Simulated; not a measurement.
# Hf2Ge3: one candidate of a structure search, part 2 of 4

Aim: relax a trial structure of Hf2Ge3 and see where it ends.

DFT PBE, scalar-relativistic, plane waves, PAW. The steps go on from the part before.

## Step 3: A loose first relaxation

Input file input.yaml:

```yaml
crystal:
  lattice:
    - [6.04878251, 0.0, 0.0]
    - [0.0, 6.04878251, 0.0]
    - [0.0, 0.0, 6.04878251]
  atoms:
    - { symbol: Hf, position: [0.25, 0.25, 0.25] }
    - { symbol: Hf, position: [0.25, 0.75, 0.75] }
    - { symbol: Hf, position: [0.75, 0.75, 0.25] }
    - { symbol: Hf, position: [0.75, 0.25, 0.75] }
    - { symbol: Ge, position: [0.0, 0.5, 0.5] }
    - { symbol: Ge, position: [0.0, 0.5, 0.0] }
    - { symbol: Ge, position: [0.5, 0.0, 0.5] }
    - { symbol: Ge, position: [0.0, 0.0, 0.5] }
    - { symbol: Ge, position: [0.5, 0.0, 0.0] }
    - { symbol: Ge, position: [0.5, 0.5, 0.0] }
basis:
  ecutwfc: 420
kpoints:
  mp_grid: { grid: [4, 4, 4] }
hamiltonian:
  xc: pbe
scf:
  occupations: { method: gaussian, width: 0.1 }
  lower_state_search: "off"
output:
  forces: true
  stress: true
  eigenvalues: true
relax:
  adjacent_minimum: "off"
  f_tol: 0.04
  max_steps: 70
  cell: { stress_tol: 0.4 }
```

Command:

```
$ dft run input.yaml --threads 1 --pin off --max-ram 2560MiB --backend cpu --events-out ev --progress --plain --runs-dir out
```

Output:

```text
Warning: RAYON_NUM_THREADS=1 ignored (pool sized by the plan → 1); use --threads N
Engine: dft, x86_64-unknown-linux-gnu
Pseudopotentials: kind: paw
Pseudopotential: Hf, paw, valence charge 26, recommended cutoff 420 eV (normal), Hf.paw
Pseudopotential: Ge, paw, valence charge 14, recommended cutoff 420 eV (normal), Ge.paw
Functional definition: PBE
  parameter kappa = 0.804
  parameter beta = 0.06672455060314922
  exchange = pbe_x(kappa = kappa, mu = beta*pi^2/3)
  correlation = pbe_c(beta = beta)
Crystal: 10 atoms, lattice volume = 221.311 Å³
Basis set: ecut = 420 eV, 4385 PW (Γ), exchange–correlation on 90×90×90 points (8 copies of the dense FFT grid, shifted against one another)
Bands: 113, of which v1, the nominal top of the filled ones, is band 94 counted from 1 (93 counted from 0)
Symmetry: 48 space group operations
Space group: Pn-3m (ITA 224), of the structure as read, at distance tolerance 6.0e-5 Å
k-points: 10 of 64
Non-local potential: Hf, projectors of the file, l = 0: 3, l = 1: 2, l = 2: 2, l = 3: 3
Non-local potential: Ge, projectors of the file, l = 0: 2, l = 1: 2, l = 2: 3, l = 3: 1
PAW form: soft (Blöchl's): semilocal exchange-correlation on the pseudo side does not see the compensation charge
PAW one-centre angular grid: Hf, 590 points (default); XC on 64 Gauss nodes
PAW one-centre angular grid: Ge, 590 points (default); XC on 64 Gauss nodes
Initial density: superposition of atomic densities (neutral atoms: chi_scale 0, normalization atom), corrected by the library's trained network
Initial wavefunctions: pseudopotential atomic-orbital guess
Functional: x = pbe(κ = 0.804, μ = 0.2195149727645171), c = pbe(β = 0.06672455060314922)
SCF iter   1: F=—  HF=-88652.355204 eV  |F-HF|=—  |Δ(HF+E_count)|=         —  Δρ=2.68e-3  dr2=2.19e-2  ethr=1.77e-3  ⟨swp⟩=5.8  Hψ=3514  notcnv=0  defer=5
preconditioner: auto → LDOS  [insulator: Δε(μ)=0.112 eV  Ē_g=19.480 eV  σ=0.100 eV  W_gap=0.53  n_scr=80 (ndim 8)  ℏωp=33.5 eV  f_vac=0.060  D(μ)=8.56/eV (n_scr^D=80)  ε∞_Penn≈4.0  β→1.0]
SCF iter   2: F=—  HF=-88652.350194 eV  |F-HF|=—  |Δ(HF+E_count)|=   5.01e-3  Δρ=8.46e-4  dr2=1.67e-3  ethr=1.17e-5  ⟨swp⟩=2.0  Hψ=2239  notcnv=0  defer=5
SCF iter   3: F=—  HF=-88652.351015 eV  |F-HF|=—  |Δ(HF+E_count)|=   8.21e-4  Δρ=7.36e-4  dr2=6.82e-4  ethr=8.89e-7  ⟨swp⟩=2.0  Hψ=1977  notcnv=0  defer=5
SCF iter   4: F=—  HF=-88652.349852 eV  |F-HF|=—  |Δ(HF+E_count)|=   1.16e-3  Δρ=1.35e-4  dr2=7.48e-5  ethr=3.63e-7  ⟨swp⟩=2.5  Hψ=1987  notcnv=0  defer=5
SCF iter   5: F=—  HF=-88652.349746 eV  |F-HF|=—  |Δ(HF+E_count)|=   1.06e-4  Δρ=6.33e-5  dr2=5.51e-6  ethr=3.98e-8  ⟨swp⟩=2.0  Hψ=1980  notcnv=0  defer=5
SCF iter   6: F=—  HF=-88652.349739 eV  |F-HF|=—  |Δ(HF+E_count)|=   6.92e-6  Δρ=1.38e-5  dr2=4.72e-7  ethr=2.93e-9  ⟨swp⟩=2.0  Hψ=1969  notcnv=0  defer=5
SCF iter   7: F=-88652.349739 eV  HF=-88652.349739 eV  |F-HF|=3.70e-9  |Δ(HF+E_count)|=   1.67e-7  Δρ=3.19e-6  dr2=3.33e-8  ethr=5.32e-11  ⟨swp⟩=8.8  Hψ=4626  notcnv=0
SCF 1 converged in 7 iterations: F = -88652.349739 eV  dr2 = 3.33e-8
relax step   1: F+E_penalty+E_count = -88652.34973908 eV  Δ(F+E_penalty+E_count) = +0.000e0 eV  max|allowed force component| = 2.371e-18 eV/Å  Δτ_max = 0.0000 Å  P = +10.573 GPa  Ω = 221.311 Å³  (7 SCF iters, dr2 threshold 1.00e-7 eV, accepted)
Crystal: 10 atoms, lattice volume = 255.282 Å³
Basis set: ecut = 420 eV, 4945 PW (Γ), exchange–correlation on 90×90×90 points (8 copies of the dense FFT grid, shifted against one another)
Initial density: handed on by an earlier stage of this run
Initial wavefunctions: those handed on with the density
iter 1 solved again at ethr=2.72e-4 eV; its pass at ethr=3.10e-3 eV (dr2=5.11e-1 eV) is discarded
SCF iter   1: F=—  HF=-88653.246955 eV  |F-HF|=—  |Δ(HF+E_count)|=         —  Δρ=9.51e-3  dr2=5.09e-1  ethr=2.72e-4  ⟨swp⟩=1.1  Hψ=5836  notcnv=0
preconditioner: auto → LDOS  [metal: Δε(μ)=0.017 eV  Ē_g=19.261 eV  σ=0.100 eV  W_gap=0.10  n_scr=80 (ndim 8)  ℏωp=31.2 eV  f_vac=0.098  D(μ)=7.32/eV (n_scr^D=56)  β→1.0]
SCF iter   2: F=—  HF=-88653.120657 eV  |F-HF|=—  |Δ(HF+E_count)|=   1.26e-1  Δρ=3.45e-3  dr2=2.68e-2  ethr=2.71e-4  ⟨swp⟩=3.2  Hψ=1910  notcnv=0
SCF iter   3: F=—  HF=-88653.120433 eV  |F-HF|=—  |Δ(HF+E_count)|=   2.24e-4  Δρ=1.89e-3  dr2=9.43e-3  ethr=1.43e-5  ⟨swp⟩=2.0  Hψ=2027  notcnv=0
SCF iter   4: F=—  HF=-88653.113854 eV  |F-HF|=—  |Δ(HF+E_count)|=   6.58e-3  Δρ=5.99e-4  dr2=1.61e-3  ethr=5.01e-6  ⟨swp⟩=2.0  Hψ=1994  notcnv=0
SCF iter   5: F=—  HF=-88653.113405 eV  |F-HF|=—  |Δ(HF+E_count)|=   4.49e-4  Δρ=1.83e-4  dr2=1.69e-4  ethr=8.55e-7  ⟨swp⟩=2.0  Hψ=1979  notcnv=0
SCF iter   6: F=—  HF=-88653.113240 eV  |F-HF|=—  |Δ(HF+E_count)|=   1.66e-4  Δρ=5.46e-5  dr2=5.91e-6  ethr=9.01e-8  ⟨swp⟩=2.0  Hψ=2069  notcnv=0
SCF iter   7: F=-88653.113240 eV  HF=-88653.113239 eV  |F-HF|=5.18e-7  |Δ(HF+E_count)|=   5.01e-8  Δρ=1.32e-5  dr2=5.51e-7  ethr=5.32e-10  ⟨swp⟩=8.4  Hψ=5928  notcnv=0
the search or the solves at the SCF's close seem to have found levels that the self-consistency loop had missed (the run counts 1). By its estimate they hold under 1e-12 electrons; where the run keeps them, the occupations were computed again with them
SCF 2 converged in 7 iterations: F = -88653.113240 eV  dr2 = 5.51e-7
relax step   2: F+E_penalty+E_count = -88653.11323998 eV  Δ(F+E_penalty+E_count) = -7.635e-1 eV  max|allowed force component| = 1.868e-17 eV/Å  Δτ_max = 0.0000 Å  P = -1.917 GPa  Ω = 255.282 Å³  energy of the carried Pulay correction = -6.878e-3 eV  (7 SCF iters, dr2 threshold 1.00e-6 eV, accepted)
Crystal: 10 atoms, lattice volume = 249.409 Å³
iter 1 solved again at ethr=5.64e-6 eV; its pass at ethr=3.10e-3 eV (dr2=1.06e-2 eV) is discarded
SCF iter   1: F=—  HF=-88653.158548 eV  |F-HF|=—  |Δ(HF+E_count)|=         —  Δρ=1.43e-3  dr2=1.08e-2  ethr=5.64e-6  ⟨swp⟩=2.0  Hψ=4898  notcnv=0
preconditioner: auto → LDOS  [metal: Δε(μ)=0.020 eV  Ē_g=19.197 eV  σ=0.100 eV  W_gap=0.12  n_scr=80 (ndim 8)  ℏωp=31.5 eV  f_vac=0.076  D(μ)=9.02/eV (n_scr^D=80)  β→1.0]
SCF iter   2: F=—  HF=-88653.155860 eV  |F-HF|=—  |Δ(HF+E_count)|=   2.69e-3  Δρ=4.84e-4  dr2=4.29e-4  ethr=5.64e-6  ⟨swp⟩=2.9  Hψ=1766  notcnv=0
SCF iter   3: F=—  HF=-88653.155885 eV  |F-HF|=—  |Δ(HF+E_count)|=   2.44e-5  Δρ=3.17e-4  dr2=2.62e-4  ethr=2.28e-7  ⟨swp⟩=2.0  Hψ=2034  notcnv=0
SCF iter   4: F=—  HF=-88653.155673 eV  |F-HF|=—  |Δ(HF+E_count)|=   2.12e-4  Δρ=7.75e-5  dr2=1.28e-5  ethr=1.40e-7  ⟨swp⟩=2.0  Hψ=1914  notcnv=0
SCF iter   5: F=—  HF=-88653.155676 eV  |F-HF|=—  |Δ(HF+E_count)|=   2.97e-6  Δρ=1.94e-5  dr2=1.02e-6  ethr=6.79e-9  ⟨swp⟩=2.0  Hψ=2055  notcnv=0
SCF iter   6: F=-88653.155675 eV  HF=-88653.155675 eV  |F-HF|=9.28e-9  |Δ(HF+E_count)|=   5.04e-7  Δρ=8.27e-6  dr2=1.31e-7  ethr=5.32e-10  ⟨swp⟩=7.0  Hψ=5216  notcnv=0
SCF 3 converged in 6 iterations: F = -88653.155675 eV  dr2 = 1.31e-7
relax step   3: F+E_penalty+E_count = -88653.15567529 eV  Δ(F+E_penalty+E_count) = -4.244e-2 eV  max|allowed force component| = 1.214e-17 eV/Å  Δτ_max = 0.0000 Å  P = -0.307 GPa  Ω = 249.409 Å³  energy of the carried Pulay correction = -5.759e-3 eV  (6 SCF iters, dr2 threshold 1.00e-6 eV, accepted)
Initial wavefunctions: pseudopotential atomic-orbital guess (no wavefunctions were taken with the density)
iter 1 solved again at ethr=1.59e-7 eV; its pass at ethr=3.10e-3 eV (dr2=2.99e-4 eV) is discarded
SCF iter   1: F=—  HF=-88653.061335 eV  |F-HF|=—  |Δ(HF+E_count)|=         —  Δρ=1.89e-3  dr2=4.83e-4  ethr=1.59e-7  ⟨swp⟩=3.2  Hψ=5894  notcnv=0
preconditioner: auto → LDOS  [metal: Δε(μ)=0.041 eV  Ē_g=19.208 eV  σ=0.100 eV  W_gap=0.23  n_scr=80 (ndim 8)  ℏωp=31.5 eV  f_vac=0.079  D(μ)=9.00/eV (n_scr^D=80)  β→1.0]
SCF iter   2: F=—  HF=-88653.162902 eV  |F-HF|=—  |Δ(HF+E_count)|=   1.02e-1  Δρ=1.88e-4  dr2=2.07e-4  ethr=1.59e-7  ⟨swp⟩=3.0  Hψ=1781  notcnv=0
SCF iter   3: F=—  HF=-88653.162581 eV  |F-HF|=—  |Δ(HF+E_count)|=   3.21e-4  Δρ=1.31e-4  dr2=4.27e-5  ethr=1.10e-7  ⟨swp⟩=2.0  Hψ=1649  notcnv=0
SCF iter   4: F=—  HF=-88653.162807 eV  |F-HF|=—  |Δ(HF+E_count)|=   2.26e-4  Δρ=6.73e-5  dr2=1.34e-5  ethr=2.27e-8  ⟨swp⟩=2.0  Hψ=2069  notcnv=0
SCF iter   5: F=—  HF=-88653.162766 eV  |F-HF|=—  |Δ(HF+E_count)|=   4.10e-5  Δρ=1.82e-5  dr2=7.38e-7  ethr=7.15e-9  ⟨swp⟩=2.0  Hψ=2072  notcnv=0
SCF iter   6: F=—  HF=-88653.162769 eV  |F-HF|=—  |Δ(HF+E_count)|=   3.50e-6  Δρ=5.63e-6  dr2=5.78e-8  ethr=3.92e-10  ⟨swp⟩=2.0  Hψ=2072  notcnv=0
SCF iter   7: F=—  HF=-88653.162770 eV  |F-HF|=—  |Δ(HF+E_count)|=   4.39e-8  Δρ=1.90e-6  dr2=9.43e-9  ethr=3.07e-11  ⟨swp⟩=2.0  Hψ=1912  notcnv=0
SCF iter   8: F=-88653.162770 eV  HF=-88653.162770 eV  |F-HF|=2.47e-10  |Δ(HF+E_count)|=   2.02e-8  Δρ=4.12e-7  dr2=6.92e-10  ethr=3.40e-12  ⟨swp⟩=4.0  Hψ=3263  notcnv=0
SCF 4 converged in 8 iterations: F = -88653.162770 eV  dr2 = 6.92e-10
relax step   4: F+E_penalty+E_count = -88653.16276953 eV  Δ(F+E_penalty+E_count) = -7.094e-3 eV  max|allowed force component| = 1.446e-17 eV/Å  Δτ_max = 0.0000 Å  P = -0.278 GPa  Ω = 249.409 Å³  stress off target by 2.78e-1 GPa  SCF on the basis re-selected at this cell (its energy is not comparable with the rows above)  (8 SCF iters)
basis re-selected at this cell: Δ(F+E_penalty+E_count) = -7.094e-3 eV, ΔP = +0.029 GPa vs the last step (what re-selecting the basis moved, of the pressure what is left beyond the Pulay correction that the steps carried, after the strain that the cell walked since its last selection, with what the two solves' SCF thresholds leave and, on support functions, any second-order correction that the steps lacked; it is no measure of the basis error at this ecutwfc). This SCF's stress stands 2.78e-1 GPa from its target on what of the cell is left free (relax.cell.stress_tol is 4.00e-1 GPa) and its largest allowed force component is 1.45e-17 eV/Å (relax.f_tol is 4.00e-2 eV/Å): within both
SCF converged after 8 iterations
Free energy (F): -88653.162770 eV
Harris-Foulkes:  -88653.162770 eV  (|F-HF|=2.47e-10)
Internal energy: -88653.118408 eV  (E = F + TS)
E sigma→0 (E₀):  -88653.140589 eV
Entropy (-TS):   -0.044361 eV (-4.436 meV/atom)
Fermi energy:    11.363261 eV
--- Per-component energies (eV) ---
  E_band       = -1449.433998
  E_kinetic    = 2352.510447
  E_local      = -40597.924470  (includes V_loc(G=0)·N_el)
  E_nonlocal   = -2473.912007
  E_hartree    = 18441.069372
  E_xc         = -1648.606758
  E_vxc        = -1445.542618  (∫ρ·V_xc dr)
  E_paw        = -39819.039180  (= ΣΔE_a)
  E_vpaw       = 3833.291189  (= ΣTr[D̂ρ^β])
  E_aug_tail   = 0.001493  (compensation charges beyond the density's cutoff)
  E_ewald      = -24907.217306
  E_smearing   = -0.044361  (= −TS)
  E_closure    = 0.000000  (closes the sum)
  Σ components = -88653.162770   (vs F -88653.162770, Δ=0.00e0)
--- Forces (eV/Å), atoms counted from 1 ---
  atom   1  Hf    -0.00000000    -0.00000000    -0.00000000
  atom   2  Hf    -0.00000000     0.00000000     0.00000000
  atom   3  Hf    -0.00000000    -0.00000000     0.00000000
  atom   4  Hf     0.00000000     0.00000000    -0.00000000
  atom   5  Ge    -0.00000000     0.00000000     0.00000000
  atom   6  Ge     0.00000000    -0.00000000    -0.00000000
  atom   7  Ge    -0.00000000     0.00000000     0.00000000
  atom   8  Ge     0.00000000    -0.00000000    -0.00000000
  atom   9  Ge     0.00000000    -0.00000000    -0.00000000
  atom  10  Ge    -0.00000000     0.00000000     0.00000000
  max |Σ_I F_I| component: 5.78e-18 eV/Å
--- Stress (GPa, compression-positive) ---
       -0.278379       0.000000      -0.000000
        0.000000      -0.278379       0.000000
       -0.000000       0.000000      -0.278379
  P = ⅓ Tr σ = -0.2784 GPa (-2.784 kbar)
--- Band table (eV; the first three rows and the last of 10) ---
  k-point 0: bands = ["-51.4692", "-51.4687", "-51.4687", "-51.4687", "-20.1784", "-20.1656", "-20.1656", "-20.1656", "-20.1263", "-20.1263", "-20.1097", "-20.1097", "-20.1097", "-20.1042", "-20.1042", "-20.1042", "-12.8268", "-12.8112", "-12.8112", "-12.8053", "-12.8053", "-12.8053", "-12.7911", "-12.7911", "-12.7911", "-12.7667", "-12.7667", "-12.7348", "-12.7330", "-12.7330", "-12.7330", "-12.7323", "-12.7323", "-12.7323", "-12.7224", "-12.7224", "-12.7224", "-12.7219", "-12.7219", "-12.7219", "-12.7076", "-12.6899", "-12.6899", "-12.6800", "-12.6800", "-12.6762", "-1.4750", "-1.4727", "-1.4727", "-1.4727", "-1.4650", "-1.4650", "-1.4607", "-1.4607", "-1.4607", "-1.4604", "-1.4604", "-1.4604", "-1.4378", "-1.4378", "-1.4358", "-1.4358", "-1.4358", "-1.4322", "-1.4322", "-1.4322", "-1.4226", "-1.4083", "-1.4082", "-1.4082", "-1.4082", "-1.4071", "-1.4071", "-1.4071", "0.5957", "2.8098", "2.8098", "3.7308", "3.7308", "5.3306", "6.3359", "6.3359", "6.3359", "8.8744", "8.8744", "8.8744", "8.9692", "8.9692", "8.9692", "10.3682", "10.9576", "10.9576", "10.9576", "11.4804", "11.4804", "11.4804", "11.6874", "11.6874", "11.6874", "12.2648", "12.2648", "13.1402", "13.1402", "13.1402", "13.3526", "13.3526", "13.3526", "13.6620", "15.7375", "15.7375", "15.7375", "16.3051", "16.3051"]
  k-point 1: bands = ["-51.4692", "-51.4688", "-51.4687", "-51.4687", "-20.1765", "-20.1675", "-20.1656", "-20.1656", "-20.1239", "-20.1231", "-20.1121", "-20.1092", "-20.1092", "-20.1075", "-20.1048", "-20.1048", "-12.8230", "-12.8123", "-12.8040", "-12.8033", "-12.8030", "-12.8030", "-12.7930", "-12.7930", "-12.7928", "-12.7718", "-12.7628", "-12.7396", "-12.7326", "-12.7326", "-12.7315", "-12.7315", "-12.7314", "-12.7309", "-12.7238", "-12.7237", "-12.7237", "-12.7235", "-12.7222", "-12.7222", "-12.7057", "-12.6931", "-12.6893", "-12.6826", "-12.6797", "-12.6775", "-1.4747", "-1.4730", "-1.4727", "-1.4727", "-1.4644", "-1.4643", "-1.4612", "-1.4611", "-1.4606", "-1.4606", "-1.4604", "-1.4604", "-1.4376", "-1.4370", "-1.4362", "-1.4354", "-1.4354", "-1.4330", "-1.4326", "-1.4326", "-1.4207", "-1.4106", "-1.4082", "-1.4082", "-1.4081", "-1.4072", "-1.4071", "-1.4071", "0.8254", "2.3327", "2.9099", "3.5468", "3.8558", "4.7436", "6.5680", "6.5680", "7.5294", "8.3071", "8.3071", "9.0736", "9.0736", "9.1872", "9.3262", "9.8434", "10.2352", "10.2352", "11.1852", "11.1958", "11.9495", "11.9525", "11.9525", "11.9677", "12.3741", "12.3901", "12.3901", "12.7559", "12.9887", "13.2863", "13.2863", "13.6605", "13.6605", "14.3986", "14.6714", "15.4551", "15.4551", "16.2851", "16.4205"]
  k-point 2: bands = ["-51.4690", "-51.4690", "-51.4687", "-51.4687", "-20.1720", "-20.1720", "-20.1655", "-20.1655", "-20.1180", "-20.1180", "-20.1153", "-20.1153", "-20.1083", "-20.1083", "-20.1057", "-20.1057", "-12.8163", "-12.8163", "-12.7988", "-12.7988", "-12.7988", "-12.7988", "-12.7968", "-12.7968", "-12.7859", "-12.7859", "-12.7517", "-12.7517", "-12.7326", "-12.7326", "-12.7300", "-12.7300", "-12.7276", "-12.7276", "-12.7273", "-12.7273", "-12.7257", "-12.7257", "-12.7223", "-12.7223", "-12.7002", "-12.7002", "-12.6869", "-12.6869", "-12.6790", "-12.6790", "-1.4738", "-1.4738", "-1.4727", "-1.4727", "-1.4629", "-1.4629", "-1.4627", "-1.4627", "-1.4605", "-1.4605", "-1.4605", "-1.4605", "-1.4371", "-1.4371", "-1.4350", "-1.4350", "-1.4349", "-1.4349", "-1.4331", "-1.4331", "-1.4160", "-1.4160", "-1.4083", "-1.4083", "-1.4077", "-1.4077", "-1.4072", "-1.4072", "1.4705", "1.4705", "3.1894", "3.1894", "4.2062", "4.2062", "7.0209", "7.0209", "7.6092", "7.6092", "9.0319", "9.0319", "9.1942", "9.1942", "9.8079", "9.8079", "10.0400", "10.0400", "10.3271", "10.3271", "12.2215", "12.2215", "12.2758", "12.2758", "12.6610", "12.6610", "12.8122", "12.8122", "12.9323", "12.9323", "13.6532", "13.6532", "14.0081", "14.0081", "14.7273", "14.7273", "15.8113", "15.8113", "16.5023"]
  k-point 9: bands = ["-51.4689", "-51.4689", "-51.4689", "-51.4688", "-20.1773", "-20.1666", "-20.1666", "-20.1666", "-20.1223", "-20.1223", "-20.1223", "-20.1055", "-20.1055", "-20.1055", "-20.1046", "-20.1046", "-12.8035", "-12.8015", "-12.8015", "-12.7986", "-12.7863", "-12.7863", "-12.7826", "-12.7826", "-12.7826", "-12.7812", "-12.7812", "-12.7812", "-12.7349", "-12.7349", "-12.7349", "-12.7335", "-12.7335", "-12.7335", "-12.7267", "-12.7267", "-12.7267", "-12.7184", "-12.7184", "-12.7184", "-12.6923", "-12.6923", "-12.6923", "-12.6909", "-12.6909", "-12.6909", "-1.4752", "-1.4731", "-1.4731", "-1.4731", "-1.4640", "-1.4640", "-1.4640", "-1.4603", "-1.4603", "-1.4603", "-1.4595", "-1.4595", "-1.4374", "-1.4374", "-1.4374", "-1.4363", "-1.4363", "-1.4323", "-1.4323", "-1.4323", "-1.4126", "-1.4126", "-1.4126", "-1.4082", "-1.4082", "-1.4082", "-1.4071", "-1.4042", "2.1978", "2.1978", "2.1978", "3.1683", "3.1683", "3.1683", "7.2541", "8.5346", "8.6690", "8.6690", "8.6690", "9.1221", "9.1221", "9.5534", "9.5534", "9.5534", "11.3572", "11.3572", "11.3572", "11.7462", "11.7462", "11.7462", "11.9452", "11.9452", "11.9833", "12.0299", "12.0299", "12.0299", "12.5458", "12.5458", "12.7267", "12.7267", "12.7267", "13.3603", "13.3603", "13.3603", "16.0737", "16.0737", "16.0737"]
--- Relaxed structure (3 steps of the walk, 3 accepted, 1 SCFs on fresh bases) ---
  F+E_penalty+E_count = -88653.16276953 eV   max|allowed force component| = 1.446e-17 eV/Å   (the final SCF, on the basis selected at the relaxed cell)
  cell:  # Å, volume = 249.4085 Å³
    - [6.294633094619365, 1.2839532962581571e-33, 0.0]
    - [3.3382785702712086e-33, 6.294633094619364, 0.0]
    - [-2.0543252740130515e-33, 0.0, 6.294633094619364]
  atoms:
    - { symbol: Hf, position: [0.25, 0.25, 0.25] }
    - { symbol: Hf, position: [0.25, 0.7500000000000001, 0.7500000000000001] }
    - { symbol: Hf, position: [0.7500000000000001, 0.7500000000000001, 0.25] }
    - { symbol: Hf, position: [0.7500000000000001, 0.25, 0.7500000000000001] }
    - { symbol: Ge, position: [-1.923270409026805e-33, 0.5, 0.5] }
    - { symbol: Ge, position: [-2.369029851969998e-33, 0.5, -7.70643120275786e-34] }
    - { symbol: Ge, position: [0.5, 1.5875153338216505e-34, 0.5] }
    - { symbol: Ge, position: [-1.5942574868544482e-33, 1.7189095836833413e-33, 0.5] }
    - { symbol: Ge, position: [0.5, -6.956207322589553e-34, 5.852085186764267e-34] }
    - { symbol: Ge, position: [0.5, 0.5, 2.6415558655662668e-34] }
```

Wall time 98 s (1 thread of Intel Xeon at 2.70GHz, shared host); peak memory 0.66 GiB.

The steps of the relaxation:

| step | E - E(step 1) (eV/cell) | largest force component (eV/Å) | pressure (GPa) | volume (Å³) |
| --- | --- | --- | --- | --- |
| 1 | 0.0000 | 0.0000 | 10.57 | 221.31 |
| 2 | -0.7635 | 0.0000 | -1.92 | 255.28 |
| 3 | -0.8059 | 0.0000 | -0.31 | 249.41 |
| 4 | -0.8130 | 0.0000 | -0.28 | 249.41 |

Step 1 is the start. Step 4 repeats the geometry before it on a plane-wave basis chosen anew for that cell, so its energy need not be comparable with the rows above.

|  | before | after | change |
| --- | --- | --- | --- |
| a (Å) | 6.049 | 6.295 | +4.1 % |
| b (Å) | 6.049 | 6.295 | +4.1 % |
| c (Å) | 6.049 | 6.295 | +4.1 % |
| volume (Å³/atom) | 22.13 | 24.94 | +12.7 % |
| shortest distance (Å) | 2.619 | 2.726 | +4.1 % |
| space group (0.01 Å) | Pn-3m | Pn-3m | same |

The run keeps the 48 symmetry operations of the start, so it could not have lowered the symmetry.

[end of part 2 of 4]
